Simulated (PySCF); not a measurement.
**[Yb(H2O)2]2+: a change of charge**

How does [Yb(H2O)2]2+ respond at fixed geometry? The runs cover a change of charge. The structure is generated, not taken from experiment.

The runs use PySCF 2.14.0; PBE0, Yb def2-SVP with ECP28, O def2-SVP, H def2-SVP; scalar-relativistic core potentials, no spin–orbit coupling.

1 further run of the same task is left out (for a known fault of the program).

### 1 The system as given

7 atoms, charge 2, spin multiplicity 1.

Bond lengths: Yb1–O2 2.303 Å, Yb1–O5 2.299 Å, O2–H3 0.975 Å, O2–H4 0.975 Å, O5–H6 0.974 Å, O5–H7 0.975 Å. Angles: O2–Yb1–O5 112.4°, Yb1–O2–H3 127.8°, Yb1–O2–H4 128.4°, H3–O2–H4 103.7°, Yb1–O5–H6 128.1°, Yb1–O5–H7 128.1°, H6–O5–H7 103.8°.

Geometry (Å):

```xyz
7
H4O2Yb
Yb   -1.02904    0.37726    0.01147
O     0.18272   -0.10035    1.91042
H     0.98995    0.34223    2.23222
H    -0.00557   -0.76665    2.59685
O     0.15879   -0.03382   -1.91363
H     0.89973   -0.65342   -2.04188
H     0.02962    0.36114   -2.79546
```

Formal oxidation states: Yb +2. An earlier session relaxed this geometry at PBE0, Yb def2-SVP with ECP28, O def2-SVP, H def2-SVP (singlet, point group C1).

Its energy there is -1311.238490 Eh.

### 2 One electron removed, multiplicity 2

File run.py (the lines that set the calculation):

```python
mol = gto.M(atom='''
Yb    -1.02904     0.37726     0.01147
O      0.18272    -0.10035     1.91042
H      0.98995     0.34223     2.23222
H     -0.00557    -0.76665     2.59685
O      0.15879    -0.03382    -1.91363
H      0.89973    -0.65342    -2.04188
H      0.02962     0.36114    -2.79546''',
    basis={'Yb': 'def2-SVP', 'O': 'def2-SVP', 'H': 'def2-SVP'},
    ecp={'Yb': 'def2-SVP'},
    charge=3, spin=1)
mf = dft.UKS(mol, xc='PBE0')
mf.grids.atom_grid = (50, 194)  # f atoms: unpruned, at least (60, 302)
mf = mf.density_fit()  # fitting sets: Yb def2-universal-JKFIT, O def2-universal-JKFIT, H def2-universal-JKFIT
mf.conv_tol = 1e-08; mf.max_cycle = 55
mf.kernel(dm0)  # dm0: the density of the relaxed state
```

Run with:

```bash
OMP_NUM_THREADS=2 python run.py
```

Output:

```text
init E= -1311.24715976368
cycle= 1 E= -1310.15525713048  delta_E= 1.09  |g|= 1.64  |ddm|= 0.805
  HOMO = -0.965779194517  LUMO = -0.964536346894  gap/eV = 0.03382
cycle= 2 E= -1307.94745528638  delta_E= 2.21  |g|= 4.91  |ddm|= 1.87
  HOMO = -0.996206339299  LUMO = -0.971887899646  gap/eV = 0.66174
cycle= 3 E= -1310.42872544628  delta_E= -2.48  |g|= 0.362  |ddm|= 1.51
  HOMO = -0.930819237931  LUMO = -0.922566171004  gap/eV = 0.22458
cycle= 4 E= -1310.03691223871  delta_E= 0.392  |g|= 1.57  |ddm|= 1.07
  HOMO = -0.946383711221  LUMO = -0.896143634773  gap/eV = 1.36710
cycle= 5 E= -1310.43426346773  delta_E= -0.397  |g|= 0.494  |ddm|= 1.06
  HOMO = -0.950557396156  LUMO = -0.912750829447  gap/eV = 1.02877
cycle= 6 E= -1310.46006799708  delta_E= -0.0258  |g|= 0.244  |ddm|= 0.123
  HOMO = -0.957087861204  LUMO = -0.919789576055  gap/eV = 1.01494
cycle= 7 E= -1310.46866162047  delta_E= -0.00859  |g|= 0.0513  |ddm|= 0.113
  HOMO = -0.963721507271  LUMO = -0.919678560221  gap/eV = 1.19847
cycle= 8 E= -1310.4695810737  delta_E= -0.000919  |g|= 0.0238  |ddm|= 0.0579
  HOMO = -0.962873595946  LUMO = -0.91801522288  gap/eV = 1.22066
cycle= 9 E= -1310.46994411805  delta_E= -0.000363  |g|= 0.0216  |ddm|= 0.0325
  HOMO = -0.962497977962  LUMO = -0.916207197803  gap/eV = 1.25964
cycle= 10 E= -1310.4703044808  delta_E= -0.00036  |g|= 0.0224  |ddm|= 0.0377
  HOMO = -0.960829245077  LUMO = -0.909779507729  gap/eV = 1.38913
cycle= 11 E= -1310.4712171812  delta_E= -0.000913  |g|= 0.0155  |ddm|= 0.0954
...
macro= 0  E= -802.483296685811  delta_E= -96.2482  |g|= 54.2505  3 KF 15 JK
macro= 1  E= -898.006408748351  delta_E= -95.5231  |g|= 57.6879  3 KF 15 JK
macro= 2  E= -1017.73911602104  delta_E= -119.733  |g|= 60.1577  3 KF 15 JK
macro= 3  E= -1136.77956870991  delta_E= -119.04  |g|= 40.7381  3 KF 15 JK
macro= 4  E= -1250.63208594807  delta_E= -113.853  |g|= 13.9101  3 KF 15 JK
macro= 5  E= -1288.58524083891  delta_E= -37.9532  |g|= 6.96697  3 KF 15 JK
macro= 6  E= -1302.25805517041  delta_E= -13.6728  |g|= 2.74484  3 KF 15 JK
macro= 7  E= -1309.2580874552  delta_E= -7.00003  |g|= 1.17092  3 KF 15 JK
macro= 8  E= -1310.28092269232  delta_E= -1.02284  |g|= 0.65534  3 KF 15 JK
macro= 9  E= -1310.4342273814  delta_E= -0.153305  |g|= 0.391454  3 KF 16 JK
macro= 10  E= -1310.46635901295  delta_E= -0.0321316  |g|= 0.125224  3 KF 19 JK
macro= 11  E= -1310.47153472229  delta_E= -0.00517571  |g|= 0.0658697  3 KF 20 JK
macro= 12  E= -1310.47289850037  delta_E= -0.00136378  |g|= 0.0162327  3 KF 23 JK
macro= 13  E= -1310.4735869856  delta_E= -0.000688485  |g|= 0.0337349  3 KF 21 JK
macro= 14  E= -1310.47322468676  delta_E= 0.000362299  |g|= 0.0164424  4 KF 23 JK
macro= 15  E= -1310.47420832825  delta_E= -0.000983641  |g|= 0.0132918  3 KF 23 JK
macro= 16  E= -1310.47432371266  delta_E= -0.000115384  |g|= 0.00501316  3 KF 25 JK
macro= 17  E= -1310.47368197195  delta_E= 0.000641741  |g|= 0.0410001  3 KF 21 JK
macro= 18  E= -1310.47419820627  delta_E= -0.000516234  |g|= 0.0333846  4 KF 20 JK
macro= 19  E= -1310.46814246125  delta_E= 0.00605575  |g|= 0.0256663  2 KF 7 JK
macro X = 20  E=-1310.46814246125  |g|= 0.0256663  total 62 KF 374 JK
SCF not converged.
```

It took 4.7 min on 2 threads of Arm Neoverse V1, shared host.

The SCF didn't converge.

### 3 One electron added, multiplicity 2

Changes to run.py (the lines that set the calculation) since step 2:

```diff
@@ -10,3 +10,3 @@
     ecp={'Yb': 'def2-SVP'},
-    charge=3, spin=1)
+    charge=1, spin=1)
 mf = dft.UKS(mol, xc='PBE0')
```

Run with:

```bash
OMP_NUM_THREADS=2 python run.py
```

Output:

```text
init E= -1311.24660059755
  HOMO = -0.404536861637  LUMO = -0.402429420184  gap/eV = 0.05735
cycle= 1 E= -1311.57221766658  delta_E= -0.326  |g|= 0.114  |ddm|= 1.53
  HOMO = -0.263855407481  LUMO = -0.190201606081  gap/eV = 2.00422
cycle= 2 E= -1311.57647761319  delta_E= -0.00426  |g|= 0.222  |ddm|= 0.713
  HOMO = -0.271636140696  LUMO = -0.196671791206  gap/eV = 2.03988
cycle= 3 E= -1311.58219188923  delta_E= -0.00571  |g|= 0.0546  |ddm|= 0.088
  HOMO = -0.280167547531  LUMO = -0.204504857929  gap/eV = 2.05889
cycle= 4 E= -1311.58264090341  delta_E= -0.000449  |g|= 0.0114  |ddm|= 0.045
  HOMO = -0.281716392645  LUMO = -0.20601058757  gap/eV = 2.06006
cycle= 5 E= -1311.58268085456  delta_E= -4e-05  |g|= 0.00797  |ddm|= 0.015
  HOMO = -0.28201966881  LUMO = -0.206317170467  gap/eV = 2.05997
cycle= 6 E= -1311.58270015241  delta_E= -1.93e-05  |g|= 0.00152  |ddm|= 0.00836
  HOMO = -0.282001267009  LUMO = -0.206285981793  gap/eV = 2.06032
cycle= 7 E= -1311.58270189734  delta_E= -1.74e-06  |g|= 0.00092  |ddm|= 0.004
  HOMO = -0.281987081933  LUMO = -0.206288185948  gap/eV = 2.05987
cycle= 8 E= -1311.58270242583  delta_E= -5.28e-07  |g|= 0.000229  |ddm|= 0.00134
  HOMO = -0.28199176057  LUMO = -0.206294216056  gap/eV = 2.05984
cycle= 9 E= -1311.58270254976  delta_E= -1.24e-07  |g|= 6.19e-05  |ddm|= 0.00129
  HOMO = -0.281994884675  LUMO = -0.206298790981  gap/eV = 2.05980
cycle= 10 E= -1311.58270255964  delta_E= -9.89e-09  |g|= 3.48e-05  |ddm|= 0.000287
  HOMO = -0.281996085141  LUMO = -0.206300513205  gap/eV = 2.05978
Extra cycle  E= -1311.58270256014  delta_E= -4.99e-10  |g|= 7.55e-05  |ddm|= 6.13e-05
converged SCF energy = -1311.58270256014  <S^2> = 0.75054299  2S+1 = 2.0005429
```

It took 4.7 s on 2 threads of Arm Neoverse V1, shared host.

Result: E = -1311.582703 Eh (-9.366 eV from the relaxed state), HOMO -7.67 eV, LUMO -5.61 eV (over both spins), ⟨S²⟩ = 0.751, Mulliken charge on Yb1 +0.66 e. 

### 4 The states side by side

| state | energy from the relaxed state (eV) | ⟨S²⟩ | time |
| --- | --- | --- | --- |
| charge +2, singlet, vacuum (relaxed) | 0 | 0.00 |  |
| charge +1, doublet, vacuum | -9.37 | 0.75 | 4.7 s |

An electron taken off or put on is at rest in vacuum. 

Adding an electron vertically releases 9.37 eV (doublet). The bases are small and lack diffuse functions. Spin–orbit coupling is left out.
